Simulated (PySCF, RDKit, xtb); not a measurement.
# Solving GaSbHO−, step by step, part 3 of 3

Task: start from the formula GaSbHO− (charge -1), draw up candidate structures, narrow them down in stages, and characterise the one that lies lowest at 298.15 K.

xtb, the unnamed code and PySCF; isolated molecules. Earlier steps stand in the parts before.

## (14) Density, orbitals and dipole (PBE0/def2-TZVPD)

input.py reads:

```python
from pyscf import gto, dft

molecule = gto.Mole()
molecule.atom = 'Ga -1.293324 -2.192563 -0.627557; O -1.215503 -0.359306 -0.435800; Sb -1.355253 -4.543759 -0.868741; H -0.308921 -0.056411 -0.334680'
molecule.verbose = 3
molecule.max_memory = 3720
molecule.basis = 'def2-tzvpd'
molecule.charge = -1
molecule.ecp = {'Sb': 'def2-svp'}
molecule.build()

mf = dft.RKS(molecule)
mf.xc = 'pbe0'
mf = mf.density_fit(auxbasis='def2-universal-jkfit')
mf.max_cycle = 100
mf.grids.level = 3
mf.conv_tol = 1e-09
mf.kernel()
if not mf.converged:
    mf = mf.newton().run(mf.mo_coeff, mf.mo_occ)

e_tot = mf.e_tot
print(f'total energy: {e_tot:.8f} hartree')
grad = mf.nuc_grad_method().kernel()
mf.analyze()
```

Command:

```bash
$ OMP_NUM_THREADS=2 python input.py
```

Output:

```text
converged SCF energy = -2240.73513072435
total energy: -2240.73513072 hartree
--------------- DFRKS gradients ---------------
         x                y                z
0 Ga    -0.0011120156    -0.0047833445    -0.0005843835
1 O    -0.0001857010     0.0040800635     0.0004158031
2 Sb     0.0001741340    -0.0006686359    -0.0000666384
3 H     0.0011284841     0.0013743170     0.0002267405
----------------------------------------------
**** MO energy ****
MO #1   energy= -372.732147426734  occ= 2
MO #2   energy= -45.8775612636642  occ= 2
MO #3   energy= -40.5907129785225  occ= 2
MO #4   energy= -40.5905135011517  occ= 2
MO #5   energy= -40.5882196045694  occ= 2
MO #6   energy= -19.0530390186297  occ= 2
MO #7   energy= -5.53737972155692  occ= 2
MO #8   energy= -5.38969247981625  occ= 2
MO #9   energy= -3.75902292372969  occ= 2
MO #10  energy= -3.75245393930682  occ= 2
MO #11  energy= -3.75180816678157  occ= 2
MO #12  energy= -3.65749139123226  occ= 2
MO #13  energy= -3.65702628335151  occ= 2
MO #14  energy= -3.65273668146687  occ= 2
MO #15  energy= -1.09677075228659  occ= 2
MO #16  energy= -1.09259462410648  occ= 2
MO #17  energy= -1.09203228533681  occ= 2
MO #18  energy= -1.08581322000035  occ= 2
MO #19  energy= -1.08580306020539  occ= 2
MO #20  energy= -0.854903188539296 occ= 2
MO #21  energy= -0.683233773441341 occ= 2
MO #22  energy= -0.683226337323951 occ= 2
MO #23  energy= -0.681947852900412 occ= 2
MO #24  energy= -0.680939745105261 occ= 2
MO #25  energy= -0.678391989745867 occ= 2
MO #26  energy= -0.352980942981935 occ= 2
MO #27  energy= -0.330150774637275 occ= 2
MO #28  energy= -0.231155093914418 occ= 2
MO #29  energy= -0.184848654564546 occ= 2
MO #30  energy= -0.113823056506228 occ= 2
MO #31  energy= -0.0149998143915813 occ= 2
MO #32  energy= -0.0127793631348807 occ= 2
MO #33  energy= 0.0934295013409306 occ= 0
MO #34  energy= 0.132984649471196  occ= 0
MO #35  energy= 0.141792510051692  occ= 0
MO #36  energy= 0.142543204510405  occ= 0
MO #37  energy= 0.168647992641684  occ= 0
MO #38  energy= 0.179113906120437  occ= 0
MO #39  energy= 0.185170556587198  occ= 0
MO #40  energy= 0.198248840811438  occ= 0
MO #41  energy= 0.200740705786305  occ= 0
MO #42  energy= 0.208335315419374  occ= 0
MO #43  energy= 0.227545781763316  occ= 0
MO #44  energy= 0.237569760432611  occ= 0
MO #45  energy= 0.244317933897158  occ= 0
MO #46  energy= 0.253489262726249  occ= 0
MO #47  energy= 0.257587333809892  occ= 0
MO #48  energy= 0.276342845501175  occ= 0
MO #49  energy= 0.278571379087517  occ= 0
MO #50  energy= 0.28268566570188   occ= 0
MO #51  energy= 0.305452396858537  occ= 0
MO #52  energy= 0.337580917620823  occ= 0
MO #53  energy= 0.354767412696596  occ= 0
MO #54  energy= 0.357400669436722  occ= 0
MO #55  energy= 0.381383228453477  occ= 0
MO #56  energy= 0.389776540226601  occ= 0
MO #57  energy= 0.409387194024705  occ= 0
MO #58  energy= 0.42190910778826   occ= 0
MO #59  energy= 0.425638123848097  occ= 0
MO #60  energy= 0.435209894791097  occ= 0
MO #61  energy= 0.459489355349868  occ= 0
MO #62  energy= 0.478840494385659  occ= 0
MO #63  energy= 0.480882574872603  occ= 0
MO #64  energy= 0.493688139683423  occ= 0
MO #65  energy= 0.507745290788168  occ= 0
MO #66  energy= 0.520225981121019  occ= 0
MO #67  energy= 0.532326589944884  occ= 0
MO #68  energy= 0.533255704492315  occ= 0
MO #69  energy= 0.541087440882229  occ= 0
MO #70  energy= 0.589292876667963  occ= 0
MO #71  energy= 0.602857843988691  occ= 0
MO #72  energy= 0.635867504991595  occ= 0
MO #73  energy= 0.658221414080543  occ= 0
MO #74  energy= 0.69689372618715   occ= 0
MO #75  energy= 0.705989080666308  occ= 0
MO #76  energy= 0.723890754271604  occ= 0
MO #77  energy= 0.799863080936664  occ= 0
MO #78  energy= 0.81212086066326   occ= 0
MO #79  energy= 0.860501814708529  occ= 0
MO #80  energy= 0.909878845580671  occ= 0
MO #81  energy= 0.934369436105143  occ= 0
MO #82  energy= 0.961627464946576  occ= 0
MO #83  energy= 0.968568090539834  occ= 0
MO #84  energy= 0.978547166517948  occ= 0
MO #85  energy= 0.981627402607892  occ= 0
MO #86  energy= 0.994782966419586  occ= 0
MO #87  energy= 0.994854022219043  occ= 0
MO #88  energy= 1.00743371669818   occ= 0
MO #89  energy= 1.02465414430226   occ= 0
MO #90  energy= 1.06204432323786   occ= 0
MO #91  energy= 1.0735932179671    occ= 0
MO #92  energy= 1.07740076150658   occ= 0
MO #93  energy= 1.12230538887254   occ= 0
MO #94  energy= 1.12441092103954   occ= 0
MO #95  energy= 1.14968735973609   occ= 0
MO #96  energy= 1.16756755768745   occ= 0
MO #97  energy= 1.22061543454759   occ= 0
MO #98  energy= 1.2430852642775    occ= 0
MO #99  energy= 1.28409297359132   occ= 0
MO #100 energy= 1.2973460627418    occ= 0
MO #101 energy= 1.31090519530945   occ= 0
MO #102 energy= 1.37215112731223   occ= 0
MO #103 energy= 1.44371128671245   occ= 0
MO #104 energy= 1.44774055741481   occ= 0
MO #105 energy= 1.45009856360775   occ= 0
MO #106 energy= 1.56826337242119   occ= 0
MO #107 energy= 1.56921441282383   occ= 0
MO #108 energy= 1.6342240229844    occ= 0
MO #109 energy= 1.66217399883336   occ= 0
MO #110 energy= 1.66393956907877   occ= 0
MO #111 energy= 1.74098235453439   occ= 0
MO #112 energy= 1.87962812212955   occ= 0
MO #113 energy= 1.91000656965204   occ= 0
MO #114 energy= 2.00660894436626   occ= 0
MO #115 energy= 2.11912164244253   occ= 0
MO #116 energy= 2.16709732262888   occ= 0
MO #117 energy= 2.32602466199441   occ= 0
MO #118 energy= 2.46712157690596   occ= 0
MO #119 energy= 2.52450788532794   occ= 0
MO #120 energy= 2.53203883823409   occ= 0
MO #121 energy= 2.58206369214869   occ= 0
MO #122 energy= 2.58217668603753   occ= 0
MO #123 energy= 2.590465161218     occ= 0
MO #124 energy= 2.60604289625337   occ= 0
MO #125 energy= 2.61592306599374   occ= 0
MO #126 energy= 2.6219611356384    occ= 0
MO #127 energy= 2.6326608420597    occ= 0
MO #128 energy= 2.71572123529279   occ= 0
MO #129 energy= 2.73154290019776   occ= 0
MO #130 energy= 2.75786941851192   occ= 0
MO #131 energy= 2.91918563456891   occ= 0
MO #132 energy= 3.00883915293187   occ= 0
MO #133 energy= 3.06508940761824   occ= 0
MO #134 energy= 3.24349432321033   occ= 0
MO #135 energy= 3.55448949086313   occ= 0
MO #136 energy= 3.61678069329828   occ= 0
MO #137 energy= 3.65766071192408   occ= 0
MO #138 energy= 3.86354184190616   occ= 0
MO #139 energy= 4.04764807608218   occ= 0
MO #140 energy= 4.67114251766809   occ= 0
MO #141 energy= 5.1799272416015    occ= 0
MO #142 energy= 5.30563603344502   occ= 0
MO #143 energy= 5.36403308721381   occ= 0
MO #144 energy= 5.45188350353799   occ= 0
MO #145 energy= 5.60197142185116   occ= 0
MO #146 energy= 5.60918808829456   occ= 0
MO #147 energy= 5.66575557848125   occ= 0
MO #148 energy= 6.41366865573349   occ= 0
MO #149 energy= 6.63688982704918   occ= 0
MO #150 energy= 6.74127039552381   occ= 0
MO #151 energy= 6.74279368560533   occ= 0
MO #152 energy= 7.05971005453165   occ= 0
MO #153 energy= 7.25168938042795   occ= 0
MO #154 energy= 39.455720380733    occ= 0
MO #155 energy= 39.4811818751057   occ= 0
MO #156 energy= 39.6789620248204   occ= 0
MO #157 energy= 40.4737292698442   occ= 0
MO #158 energy= 44.1325780170247   occ= 0
MO #159 energy= 113.209952748348   occ= 0

WARN: Weak orthogonality for localized orbitals 1.0502567994546214e-08

 ** Mulliken atomic charges  **
charge of    0Ga =     -1.73480
charge of    1O =     -0.79318
charge of    2Sb =      1.22674
charge of    3H =      0.30124

WARN: System has nonzero charge -1; the dipole moment is origin-dependent.
Location of origin: [0. 0. 0.]

Dipole moment(X, Y, Z, Debye):  7.44878, 17.58316,  3.81895
```

It took 14 s on 2 threads of Arm Neoverse V2, shared host; peak memory 1.4 GiB.

## (15) Electronic excitations (TD-PBE0/def2-SVPD)

An in-house driver calls PySCF's response routines at TD-PBE0/def2-SVPD; it has no typed input.

Output:

```text
coarse grid: 23096 points
cycle   1  E = -2238.2478087296  dE = -2.383e+01  |g| = 2.741e+00  |ddm| = 1.288e+01
cycle   2  E = -2232.2515916323  dE =  5.996e+00  |g| = 5.172e+00  |ddm| = 2.702e+01
cycle   3  E = -2240.1712195971  dE = -7.920e+00  |g| = 9.432e-01  |ddm| = 2.444e+01
cycle   4  E = -2239.6555886672  dE =  5.156e-01  |g| = 1.501e+00  |ddm| = 3.031e+00
cycle   5  E = -2240.3787917740  dE = -7.232e-01  |g| = 2.614e-01  |ddm| = 1.858e+00
cycle   6  E = -2240.3732350287  dE =  5.557e-03  |g| = 2.139e-01  |ddm| = 5.786e-01
cycle   7  E = -2240.3936195462  dE = -2.038e-02  |g| = 2.739e-02  |ddm| = 3.454e-01
cycle   8  E = -2240.3939613931  dE = -3.418e-04  |g| = 7.283e-03  |ddm| = 6.468e-02
cycle   9  E = -2240.3939673443  dE = -5.951e-06  |g| = 2.288e-03  |ddm| = 1.119e-02
final grid: 43920 points
cycle  10  E = -2240.3939642651  dE =  8.575e-06  |g| = 4.599e-03  |ddm| = 1.214e-02
cycle  11  E = -2240.3939081131  dE =  5.615e-05  |g| = 1.187e-02  |ddm| = 2.897e-02
cycle  12  E = -2240.3939750089  dE = -6.690e-05  |g| = 1.055e-03  |ddm| = 2.031e-02
cycle  13  E = -2240.3939752161  dE = -2.072e-07  |g| = 1.521e-04  |ddm| = 1.130e-03
cycle  14  E = -2240.3939752210  dE = -4.863e-09  |g| = 2.777e-05  |ddm| = 2.030e-04
cycle  15  E = -2240.3939752211  dE = -1.246e-10  |g| = 4.320e-06  |ddm| = 3.757e-05
converged SCF energy = -2240.3939752211

Static polarisability (au): isotropic 131.694, principal 114.052 116.880 164.149

Singlet excitations
state   eV       nm        f      main configurations
  1   1.8790    659.8   0.02093   H->L 0.98
  2   1.9545    634.4   0.02972   H-1->L 0.98
  3   2.7617    448.9   0.00019   H->L+1 0.94
  4   2.9899    414.7   0.00120   H-1->L+1 0.57, H->L+2 0.43
  5   3.0857    401.8   0.00000   H-1->L+2 0.95
  6   3.5414    350.1   0.00263   H->L+3 0.96
  7   3.5877    345.6   0.00490   H-1->L+3 0.87
  8   3.9167    316.6   0.09136   H->L+2 0.38, H-1->L+1 0.26, H-2->L 0.21

Triplet excitations (Tamm-Dancoff, eV): 1.5508 1.5995 2.1571
```

Run time: 3.6 s. Hardware: 2 threads of Arm Neoverse V2, shared host; peak memory 0.34 GiB.

The roots found:

| excited state | energy (eV) | strength |
| --- | --- | --- |
| 1 | 1.879 | 0.0209 |
| 2 | 1.954 | 0.0297 |
| 3 | 2.762 | 0.0002 |
| 4 | 2.990 | 0.0012 |
| 5 | 3.086 | 0.0000 |
| 6 | 3.541 | 0.0026 |
| 7 | 3.588 | 0.0049 |
| 8 | 3.917 | 0.0914 |

## (16) One electron fewer at the same geometry (PBE0/def2-TZVPD)

start.xyz reads:

```xyz
4

Ga    -1.293324    -2.192563    -0.627557
O     -1.215503    -0.359306    -0.435800
Sb    -1.355253    -4.543759    -0.868741
H     -0.308921    -0.056411    -0.334680
```

job.py reads:

```python
from pyscf import gto, dft

mol = gto.M(
    atom='start.xyz',
    spin=1,
    charge=0,
    verbose=3,
    max_memory=3720,
    basis='def2-tzvpd',
    ecp={'Sb': 'def2-svp'},
)

calc0 = dft.UKS(mol, xc='pbe0')
calc0 = calc0.density_fit(auxbasis='def2-universal-jkfit')
calc0.conv_tol = 1e-09
calc0.grids.level = 3
calc0.max_cycle = 100
calc0.kernel()
if not calc0.converged:
    calc0 = calc0.newton().run(calc0.mo_coeff, calc0.mo_occ)
for _ in range(3):
    mo, _, stable, _ = calc0.stability(return_status=True)
    if stable:
        break
    calc0.kernel(calc0.make_rdm1(mo, calc0.mo_occ))

e_tot = calc0.e_tot
print(f'total energy: {e_tot:.8f} hartree')
```

Command:

```bash
$ OMP_NUM_THREADS=2 python job.py
```

Output:

```text
WARN: HOMO -0.595885735866777 >= LUMO -0.595885735866778

converged SCF energy = -2240.66124447936  <S^2> = 0.75491643  2S+1 = 2.0049104
<class 'pyscf.df.df_jk.DFUKS'> wavefunction is stable in the internal stability analysis
total energy: -2240.66124448 hartree
```

Wall time 2.8 min (2 threads of Arm Neoverse V2, shared host); peak memory 0.66 GiB.

## (17) The triplet at the same geometry (PBE0/def2-TZVPD)

calc.py reads:

```python
from pyscf import gto, dft

molecule = gto.M(
    atom='''
Ga    -1.293324    -2.192563    -0.627557
O     -1.215503    -0.359306    -0.435800
Sb    -1.355253    -4.543759    -0.868741
H     -0.308921    -0.056411    -0.334680
''',
    basis='def2-tzvpd',
    verbose=3,
    max_memory=3720,
    spin=2,
    ecp={'Sb': 'def2-svp'},
    charge=-1,
)

calc0 = dft.UKS(molecule)
calc0.xc = 'pbe0'
calc0 = calc0.density_fit(auxbasis='def2-universal-jkfit')
calc0.max_cycle = 100
calc0.grids.level = 3
calc0.conv_tol = 1e-09
calc0.kernel()
if not calc0.converged:
    calc0 = calc0.newton().run(calc0.mo_coeff, calc0.mo_occ)
for _ in range(3):
    mo, _, stable, _ = calc0.stability(return_status=True)
    if stable:
        break
    calc0.kernel(calc0.make_rdm1(mo, calc0.mo_occ))

e_tot = calc0.e_tot
print(f'total energy: {e_tot:.8f} hartree')
```

Command:

```bash
$ OMP_NUM_THREADS=2 python calc.py
```

Output:

```text
WARN: HOMO -0.467725542483578 >= LUMO -0.595885735866778

WARN: HOMO 0.0591112945737364 >= LUMO 0.0180481509553102

WARN: HOMO 0.0328416781241643 >= LUMO 0.0261000385833742

WARN: HOMO 0.0376224495564208 >= LUMO 0.0289503218858597

WARN: HOMO 0.0337749858676551 >= LUMO 0.0222694143604827

WARN: HOMO 0.0358877083358892 >= LUMO 0.0296997807071623

WARN: HOMO 0.0360373830856375 >= LUMO 0.0303178063240116

WARN: HOMO 0.0357724966560055 >= LUMO 0.0307547832631808

WARN: HOMO 0.0358551114195496 >= LUMO 0.0306661164101779

WARN: HOMO 0.0358495833522522 >= LUMO 0.0306513893017799

WARN: HOMO 0.0358499852756299 >= LUMO 0.030611009799961

WARN: HOMO 0.035855700323517 >= LUMO 0.0306212931084486

WARN: HOMO 0.0358522279091906 >= LUMO 0.0306125921089042

WARN: HOMO 0.0358543799411442 >= LUMO 0.0306130997333802

WARN: HOMO 0.0358543970494582 >= LUMO 0.0306131799513177

WARN: HOMO 0.0358543320030592 >= LUMO 0.0306136837442011

WARN: HOMO 0.0358544879449244 >= LUMO 0.0306130826540813

converged SCF energy = -2240.67678723611  <S^2> = 2.004728  2S+1 = 3.0031504
<class 'pyscf.df.df_jk.DFUKS'> wavefunction is stable in the internal stability analysis
total energy: -2240.67678724 hartree
```

Wall time 2.4 min (2 threads of Arm Neoverse V2, shared host); peak memory 0.66 GiB.

## (18) Stability of the closed-shell solution (PBE0/def2-SVP)

job.py reads:

```python
from pyscf import gto, dft

mol = gto.Mole()
mol.atom = [
    ('Ga', (-1.293324, -2.192563, -0.627557)),
    ('O', (-1.215503, -0.359306, -0.435800)),
    ('Sb', (-1.355253, -4.543759, -0.868741)),
    ('H', (-0.308921, -0.056411, -0.334680)),
]
mol.spin = 0
mol.ecp = {'Sb': 'def2-svp'}
mol.max_memory = 3720
mol.verbose = 3
mol.basis = 'def2-svp'
mol.charge = -1
mol.build()

mf = dft.RKS(mol, xc='pbe0')
mf = mf.density_fit(auxbasis='def2-universal-jkfit')
mf.max_cycle = 100
mf.grids.level = 3
mf.kernel()
if not mf.converged:
    mf = mf.newton().run(mf.mo_coeff, mf.mo_occ)

e_tot = mf.e_tot
print(f'total energy: {e_tot:.8f} hartree')
mo_i, mo_e, stable_i, stable_e = mf.stability(internal=True, external=True, return_status=True)
print('stable: internal', stable_i, 'external', stable_e)
```

Command:

```bash
$ OMP_NUM_THREADS=2 python job.py
```

Output:

```text
converged SCF energy = -2240.37423920464
total energy: -2240.37423920 hartree
<class 'pyscf.df.df_jk.DFRKS'> wavefunction is stable in the internal stability analysis
<class 'pyscf.df.df_jk.DFRKS'> wavefunction is stable in the real -> complex stability analysis
<class 'pyscf.df.df_jk.DFRKS'> wavefunction is stable in the RHF/RKS -> UHF/UKS stability analysis
stable: internal True external True
```

Wall time 26 s (2 threads of Arm Neoverse V2, shared host); peak memory 0.42 GiB.

## (19) Results

This closing draws on all 3 parts.

| quantity | value |
| --- | --- |
| lowest structure found | [OH][Ga][Sb] ‡, singlet |
| next finalist | [O][Ga][SbH] ‡, singlet, 8.4 kcal/mol higher in G |
| share at equilibrium, among the finalists | 100.0 % |
| funnel | 17 starts, 7 minima at GFN2-xTB from these starts (11 with those found later), 9 screening runs, 1 rescued, 4 relaxed, 3 ranked |
| lowest excitation (TD-PBE0/def2-SVPD) | 1.88 eV (f = 0.021) |
| strongest of the states computed, same level | 3.92 eV (f = 0.091) |
| lowest triplet excitation, same level, Tamm-Dancoff | 1.55 eV |

`[OH][Ga][Sb]` ‡ comes out lowest. The margin of 8.4 kcal/mol over the next finalist is beyond the usual error of the last level; it says nothing of structures that weren't ranked. r2SCAN-D4/def2-SVPD, PBE0-D4/def2-SVPD and MP2/def2-SVPD already put its bonding pattern lowest among the structures in one piece; HF/def2-SVPD favours the triplet [OH][Ga][Sb] ‡. A large T1 diagnostic among the finalists warns that one reference determinant may not suffice. It concerns: the finalist [O][Ga][SbH] ‡ (singlet). Spin-orbit coupling, which matters for elements this heavy, is left out. In an anion, excitations above the detachment energy lie in the continuum and hang on the basis, so they needn't be bound states. Lowest found is not proven lowest: the search is finite, and each finalist counts with one conformer.

‡ marks the bonded skeleton alone, with all bonds drawn single: no Lewis structure was assigned that passes a check against the bond lengths.
